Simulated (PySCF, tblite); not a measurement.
# C5H11BS3: geometry, infrared bands and NMR shifts

What infrared bands and NMR shifts should C5H11BS3 (`CSC1CSB(C)SC1`) show?

The runs use tblite 0.8.0 and PySCF 2.14.0, with density-fitted response routines of our own; the level of theory stands in each step. All values are computed, except where a source is named. Atoms are numbered from 0 throughout.

### 1 The molecule as given

20 atoms, charge 0, multiplicity 1; geometry from: force field or distance geometry start.

Bonds of the start (Å): C0–S1 1.84, S1–C2 1.83, C2–C3 1.54, C3–S4 1.84, S4–B5 1.88, B5–C6 1.58, B5–S7 1.89, S7–C8 1.83, C8–C2 1.55, C0–H9 1.11, C0–H10 1.11, C0–H11 1.10, C2–H12 1.11, C3–H13 1.11, C3–H14 1.11, C6–H15 1.12, C6–H16 1.11, C6–H17 1.11, C8–H18 1.11, C8–H19 1.11.

### 2 Relaxing the molecule with GFN2-xTB

Job settings and geometry (Å):

```
{"job": {"kind": "relax", "xc": "GFN2-xTB", "basis": "xTB"}, "charge": 0, "multiplicity": 1}
C      3.472000    -0.284800     0.165600
S      2.264600     0.408300    -1.038100
C      0.812600     0.291100     0.072000
C      0.127600    -1.073600    -0.136500
S     -1.103800    -1.452400     1.181800
B     -2.190000     0.006700     0.703300
C     -3.398100    -0.184800    -0.301500
S     -1.439200     1.712700     0.992800
C     -0.142000     1.457500    -0.276100
H      3.144400    -1.294200     0.500300
H      3.545600     0.387800     1.044300
H      4.453200    -0.361600    -0.318800
H      1.118500     0.406300     1.137800
H     -0.341100    -1.147600    -1.134600
H      0.892400    -1.872100    -0.075100
H     -4.187700    -0.798600     0.202200
H     -3.821500     0.802100    -0.573600
H     -3.044600    -0.710700    -1.212600
H     -0.611100     1.313100    -1.270900
H      0.443200     2.405400    -0.316300
```

Launch:

```console
$ OMP_NUM_THREADS=1 python probes_run.py task.json out
```

One launch serves the whole session: the jobs run in the order shown.

Log:

```text
step      E/eV     max force
  0    -742.31284    1.183
  1    -742.43604    0.713
  2    -742.51546    0.347
  3    -742.52841    0.302
  4    -742.54170    0.223
  5    -742.54614    0.219
  6    -742.55332    0.191
  7    -742.55903    0.255
  8    -742.56731    0.286
  9    -742.57832    0.264
 10    -742.59603    0.336
 11    -742.62144    0.451
 12    -742.65726    0.565
 13    -742.70284    0.611
 14    -742.75055    0.558
 15    -742.79250    0.569
 16    -742.83843    0.477
 17    -742.88022    0.501
 18    -742.92389    0.481
 19    -742.96317    0.521
 20    -742.98859    0.628
 21    -743.02566    0.464
 22    -743.06320    0.340
 23    -743.08705    0.320
 24    -743.10985    0.430
 25    -743.13548    0.412
 26    -743.16140    0.425
 27    -743.18045    0.347
 28    -743.19188    0.241
 29    -743.19965    0.218
 30    -743.20645    0.201
 31    -743.21119    0.270
 32    -743.21643    0.199
 33    -743.22095    0.175
 34    -743.22772    0.202
 35    -743.23355    0.252
 36    -743.24256    0.258
 37    -743.24959    0.161
 38    -743.25499    0.162
 39    -743.25964    0.179
 40    -743.26556    0.256
 41    -743.27130    0.227
 42    -743.27560    0.133
 43    -743.27914    0.143
 44    -743.28329    0.244
 45    -743.28940    0.318
 46    -743.29555    0.295
 47    -743.30216    0.189
 48    -743.30905    0.175
 49    -743.31716    0.187
 50    -743.32714    0.273
 51    -743.33796    0.273
 52    -743.34949    0.266
 53    -743.35935    0.211
 54    -743.36689    0.164
 55    -743.37136    0.144
 56    -743.37672    0.145
 57    -743.38184    0.156
 58    -743.38672    0.179
 59    -743.39069    0.167
 60    -743.39460    0.156
 61    -743.39878    0.165
 62    -743.40357    0.174
 63    -743.40766    0.176
 64    -743.41101    0.140
 65    -743.41423    0.114
 66    -743.41720    0.157
 67    -743.41953    0.106
 68    -743.42117    0.080
 69    -743.42254    0.081
 70    -743.42424    0.128
 71    -743.42630    0.153
 72    -743.42813    0.127
 73    -743.42944    0.066
 74    -743.43040    0.068
 75    -743.43137    0.114
 76    -743.43268    0.110
 77    -743.43408    0.106
 78    -743.43509    0.066
 79    -743.43587    0.066
 80    -743.43676    0.075
 81    -743.43784    0.100
 82    -743.43894    0.075
 83    -743.43970    0.048
 84    -743.44016    0.045
 85    -743.44062    0.047
 86    -743.44120    0.052
 87    -743.44168    0.047
 88    -743.44212    0.041
 89    -743.44258    0.046
 90    -743.44322    0.058
 91    -743.44402    0.062
 92    -743.44475    0.045
 93    -743.44526    0.055
 94    -743.44562    0.043
 95    -743.44596    0.046
 96    -743.44632    0.053
 97    -743.44667    0.039
 98    -743.44695    0.040
 99    -743.44716    0.037
100    -743.44737    0.033
101    -743.44761    0.036
102    -743.44788    0.038
103    -743.44815    0.047
104    -743.44844    0.043
105    -743.44873    0.036
106    -743.44902    0.036
107    -743.44929    0.035
108    -743.44955    0.038
109    -743.44976    0.041
110    -743.44996    0.032
111    -743.45015    0.036
112    -743.45033    0.033
113    -743.45045    0.020
114    -743.45052    0.012
115    -743.45055    0.010
116    -743.45056    0.009
```

Along the way: (not every step is listed)

| step | energy from step 0 (eV) | largest force (eV/Å) |
| --- | --- | --- |
| 0 | 0.0000 | 1.1835 |
| 1 | -0.1232 | 0.7131 |
| 2 | -0.2026 | 0.3474 |
| 3 | -0.2156 | 0.3017 |
| 4 | -0.2289 | 0.2226 |
| 5 | -0.2333 | 0.2188 |
| 6 | -0.2405 | 0.1908 |
| 7 | -0.2462 | 0.2552 |
| 8 | -0.2545 | 0.2856 |
| 18 | -0.6110 | 0.4809 |
| 28 | -0.8790 | 0.2413 |
| 38 | -0.9421 | 0.1624 |
| 48 | -0.9962 | 0.1751 |
| 58 | -1.0739 | 0.1790 |
| 68 | -1.1083 | 0.0804 |
| 78 | -1.1222 | 0.0662 |
| 88 | -1.1293 | 0.0408 |
| 98 | -1.1341 | 0.0397 |
| 108 | -1.1367 | 0.0379 |
| 111 | -1.1373 | 0.0363 |
| 112 | -1.1375 | 0.0326 |
| 113 | -1.1376 | 0.0196 |
| 114 | -1.1377 | 0.0124 |
| 115 | -1.1377 | 0.0105 |
| 116 | -1.1377 | 0.0086 |

Distances of close pairs at the start and the end, largest changes first:

| bond | before (Å) | after (Å) | change (Å) |
| --- | --- | --- | --- |
| B5–S7 | 1.886 | 1.789 | -0.098 |
| S4–B5 | 1.881 | 1.791 | -0.090 |
| C2–C8 | 1.547 | 1.513 | -0.034 |
| C6–H15 | 1.120 | 1.088 | -0.031 |
| C2–C3 | 1.541 | 1.513 | -0.028 |
| C0–H9 | 1.113 | 1.086 | -0.027 |
| C0–S1 | 1.840 | 1.815 | -0.025 |
| C8–H19 | 1.115 | 1.090 | -0.025 |

The next job starts from the end point, and lists it.

### 3 Harmonic vibrations with GFN2-xTB

Job settings and geometry (Å):

```
{"job": {"kind": "ir", "xc": "GFN2-xTB", "basis": "xTB"}, "charge": 0, "multiplicity": 1}
C      3.383636    -0.338121     0.796475
S      2.661582     0.562467    -0.604314
C      0.869496     0.328545    -0.228022
C      0.414582    -0.990325    -0.812961
S     -1.220091    -1.542559    -0.177213
B     -2.199439    -0.054581     0.008421
C     -3.701746    -0.233072     0.476777
S     -1.628946     1.618951    -0.261765
C      0.123976     1.509788    -0.808295
H      3.073271    -1.378712     0.772425
H      3.081157     0.133944     1.726981
H      4.460114    -0.271556     0.679754
H      0.782597     0.322817     0.862757
H      0.353026    -0.930421    -1.900222
H      1.096532    -1.797076    -0.545604
H     -3.814650    -1.034350     1.204654
H     -4.113628     0.677786     0.905820
H     -4.334882    -0.497397    -0.370447
H      0.132314     1.478979    -1.898432
H      0.575952     2.445571    -0.480733
```

Log:

```text
mode    cm-1     km/mol
  1      24.7      0.29
  2      45.5      1.92
  3      63.0      0.61
  4      82.3      2.06
  5     125.1      7.36
  6     139.5      0.61
  7     188.5      3.30
  8     220.7      2.98
  9     247.4      2.38
 10     274.5      1.92
 11     309.4      0.14
 12     322.3     14.99
 13     371.5      0.33
 14     437.5      0.13
 15     497.5      0.80
 16     708.0      1.44
 17     717.5      5.46
 18     732.0      6.65
 19     766.4     40.33
 20     780.0      1.96
 21     831.8      2.78
 22     850.8     50.56
 23     887.8      8.24
 24     941.9      4.53
 25     947.1      9.33
 26     997.1      0.60
 27    1005.3    156.37
 28    1037.6     93.95
 29    1073.8      0.28
 30    1121.1      0.31
 31    1161.1     21.89
 32    1215.2      0.16
 33    1224.4      0.31
 34    1256.2      1.95
 35    1299.6      1.12
 36    1318.0      0.57
 37    1396.5     30.27
 38    1441.6      2.76
 39    1445.4      6.27
 40    1450.3      9.49
 41    1460.2      3.86
 42    1481.5      2.94
 43    1482.9      1.53
 44    2935.2      8.39
 45    2980.3      0.99
 46    2984.5     14.61
 47    2999.3      6.24
 48    2999.7     12.24
 49    3004.0      3.57
 50    3023.2      5.00
 51    3027.0     21.58
 52    3028.0      9.15
 53    3036.2      7.61
 54    3064.3      1.90
```

Which atoms move in the most intense modes:

| cm⁻¹ | km/mol | atoms |
| --- | --- | --- |
| 322 | 15.0 | B5 73 % |
| 766 | 40.3 | B5 36 %, H16 18 %, H15 14 % |
| 851 | 50.6 | H17 41 %, C6 17 %, H15 15 %, B5 12 % |
| 1005 | 156.4 | B5 44 %, H16 18 %, H15 16 %, C6 13 % |
| 1038 | 94.0 | B5 68 %, C6 23 % |
| 1161 | 21.9 | H12 55 %, H18 15 %, H13 14 %, C2 13 % |
| 1396 | 30.3 | H17 30 %, H15 28 %, H16 25 %, C6 17 % |
| 3027 | 21.6 | H15 75 %, H16 13 % |

### 4 Shielding tensors: PBE0/pcSseg-1

Same as in step 3 but for these lines:

```diff
@@ -1,2 +1,2 @@
-{"job": {"kind": "ir", "xc": "GFN2-xTB", "basis": "xTB"}, "charge": 0, "multiplicity": 1}
+{"job": {"kind": "nmr", "xc": "PBE0", "basis": "pcSseg-1"}, "charge": 0, "multiplicity": 1}
 C      3.383636    -0.338121     0.796475
```

Method: GIAO PBE0/pcSseg-1 NMR shielding, non-relativistic, gas phase.

Log:

```text
coarse grid: 18208 points
cycle   1  E = -1415.7802573887  dE =  9.906e-01  |g| = 3.708e-01  |ddm| = 4.154e+00
cycle   2  E = -1415.7849517351  dE = -4.694e-03  |g| = 3.644e-01  |ddm| = 8.252e-01
cycle   3  E = -1415.8191057375  dE = -3.415e-02  |g| = 6.877e-02  |ddm| = 4.139e-01
cycle   4  E = -1415.8201804203  dE = -1.075e-03  |g| = 3.231e-02  |ddm| = 1.068e-01
cycle   5  E = -1415.8204516704  dE = -2.713e-04  |g| = 6.665e-03  |ddm| = 4.013e-02
cycle   6  E = -1415.8204635294  dE = -1.186e-05  |g| = 2.068e-03  |ddm| = 1.104e-02
cycle   7  E = -1415.8204643249  dE = -7.955e-07  |g| = 5.540e-04  |ddm| = 2.513e-03
final grid: 161584 points
cycle   8  E = -1415.8802501283  dE = -4.944e-05  |g| = 1.172e-02  |ddm| = 3.804e-02
cycle   9  E = -1415.8802262420  dE =  2.389e-05  |g| = 1.520e-02  |ddm| = 2.366e-02
cycle  10  E = -1415.8802836079  dE = -5.737e-05  |g| = 1.342e-03  |ddm| = 1.498e-02
cycle  11  E = -1415.8802840632  dE = -4.553e-07  |g| = 2.922e-04  |ddm| = 1.909e-03
cycle  12  E = -1415.8802840834  dE = -2.019e-08  |g| = 9.550e-05  |ddm| = 3.440e-04
cycle  13  E = -1415.8802840856  dE = -2.231e-09  |g| = 3.460e-05  |ddm| = 1.353e-04
cycle  14  E = -1415.8802840860  dE = -3.379e-10  |g| = 6.532e-06  |ddm| = 4.560e-05
converged SCF energy = -1415.8802840860

GIAO shielding tensors (ppm)
atom      isotropic    diamagn.    paramagn.     s11        s22        s33       span
  0 C      165.776     250.783     -85.007    145.053    165.582    186.693     41.640
  1 S      480.418    1057.043    -576.625    294.522    405.050    741.682    447.160
  2 C      134.482     248.662    -114.180    113.553    132.418    157.476     43.923
  3 C      150.056     252.249    -102.193    131.259    154.050    164.860     33.602
  4 S      444.583    1058.741    -614.158    301.535    486.144    546.070    244.535
  5 B       40.437     192.348    -151.912     -5.538      6.858    119.990    125.528
  6 C      178.875     249.190     -70.315    162.795    181.102    192.729     29.934
  7 S      440.127    1057.801    -617.675    304.348    493.621    522.411    218.064
  8 C      150.233     250.106     -99.872    136.937    147.867    165.896     28.959
  9 H       29.328      31.029      -1.700     23.756     28.523     35.706     11.950
 10 H       29.410      30.488      -1.077     24.235     27.544     36.452     12.217
 11 H       29.710      27.752       1.958     24.449     26.138     38.543     14.094
 12 H       29.393      33.961      -4.568     25.185     31.059     31.934      6.749
 13 H       28.953      32.384      -3.431     24.016     29.148     33.696      9.679
 14 H       28.870      33.093      -4.224     22.101     30.297     34.210     12.108
 15 H       30.862      28.822       2.040     26.082     29.782     36.723     10.642
 16 H       30.911      28.358       2.553     26.045     30.132     36.556     10.512
 17 H       30.939      26.892       4.048     26.872     27.952     37.994     11.121
 18 H       29.086      31.589      -2.504     23.800     29.581     33.877     10.077
 19 H       28.747      31.398      -2.651     21.746     29.834     34.663     12.917
```

Run time: 94 s. Hardware: 1 thread of Arm Neoverse N1, shared host; peak memory 1.1 GiB.

Shifts follow as δ = σ(reference) − σ, with reference shieldings (ppm) from runs at the same level and on the same kind of geometry: ¹H TMS 31.72, ¹³C TMS 186.9, ¹¹B BF3·OEt2 100.1, ³³S CS2 504. The references are single molecules in the gas phase. Atoms listed in one row are averaged.

| atoms | environment | σ (ppm) | δ (ppm) | δ scaled to CDCl3 |
| --- | --- | --- | --- | --- |
| C2 | sp3 CH bonded to S | 134.5 | 52.4 | 44.9 |
| C3, C8 | sp3 CH2 bonded to S | 150.1 | 36.8 | 29.6 |
| C0 | methyl carbon bonded to S | 165.8 | 21.1 | 14.3 |
| C6 | methyl carbon bonded to B | 178.9 | 8.0 | 5.9 |
| H14, H19 | hydrogen on an sp3 CH2 bonded to S | 28.81 | 2.91 | 2.85 |
| H13, H18 | hydrogen on an sp3 CH2 bonded to S | 29.02 | 2.70 | 2.65 |
| H12 | hydrogen on an sp3 CH bonded to S | 29.39 | 2.32 | 2.30 |
| H9, H10, H11 | hydrogen on a methyl carbon bonded to S | 29.48 | 2.23 | 2.21 |
| H15, H16, H17 | hydrogen on a methyl carbon bonded to B | 30.90 | 0.81 | 0.87 |
| S4, S7 | sulfur bonded to C, B, in a 6-membered ring | 442 | 61 | – |
| S1 | sulfide sulfur | 480 | 23 | – |
| B5 | boron bonded to C, 2 S, in a 6-membered ring | 40.4 | 59.6 | – |

The scaled column applies a straight-line fit of computed shieldings to shifts measured in CDCl3, with any fitted terms for Cl, Br or S neighbours (root-mean-square error 0.16 ppm for H, 1.9 ppm for C).

The run also stored atomic charges by several schemes (e):

| atoms | Mulliken | IAO | Hirshfeld | ESP fit |
| --- | --- | --- | --- | --- |
| C0 | -0.38 | -0.50 | -0.12 | -0.37 |
| S1 | 0.00 | 0.06 | 0.00 | -0.23 |
| C2 | -0.45 | -0.18 | -0.03 | -0.05 |
| C3, C8 | -0.22 | -0.34 | -0.08 | -0.25 |
| S4, S7 | -0.13 | 0.09 | -0.03 | -0.25 |
| B5 | 0.31 | -0.09 | 0.08 | 0.41 |
| C6 | -0.51 | -0.56 | -0.20 | -0.77 |

Mayer bond orders: C0–S1 0.99, S1–C2 1.00, C2–C3 0.96, C3–S4 0.97, S4–B5 1.18, B5–C6 1.04, B5–S7 1.19, S7–C8 0.98, C8–C2 0.98.

Ring of atoms C2, C3, S4, B5, S7, C8: NICS(0) -2.7, NICS(1) -2.3, NICS(1)zz 4.8 ppm (means of both faces).

### 5 What came out

| quantity | value |
| --- | --- |
| strongest single infrared mode (GFN2-xTB) | 1005 cm⁻¹, 156 km/mol |
| zero-point energy (GFN2-xTB) | 96.4 kcal/mol |
| ¹³C shifts against TMS (PBE0/pcSseg-1, means over atoms taken as alike) | 52.4, 36.8, 21.1, 8.0 ppm |
| ¹H shifts against TMS (PBE0/pcSseg-1, means over atoms taken as alike) | 2.91, 2.70, 2.32, 2.23, 0.81 ppm |
| ³³S shifts against CS2 (PBE0/pcSseg-1, means over atoms taken as alike) | 61, 23 ppm |
| ¹¹B shifts against BF3·OEt2 (PBE0/pcSseg-1) | 59.6 ppm |

**Reading.** Relaxing lowered the energy by 1.138 eV in 116 steps; the close pair that moved most is B5–S7, from 1.886 to 1.789 Å. No mode is imaginary among the 54: a minimum at this level. The strongest single mode, at 1005 cm⁻¹, is spread over several atoms, B5, H16, H15, C6 among them. GFN2-xTB is a fitted tight-binding method: band positions and strengths are rough. Its intensities can rank the bands wrongly. At PBE0/pcSseg-1: The widest tensor belongs to S1: span 447 ppm, with a paramagnetic part of -577 ppm.
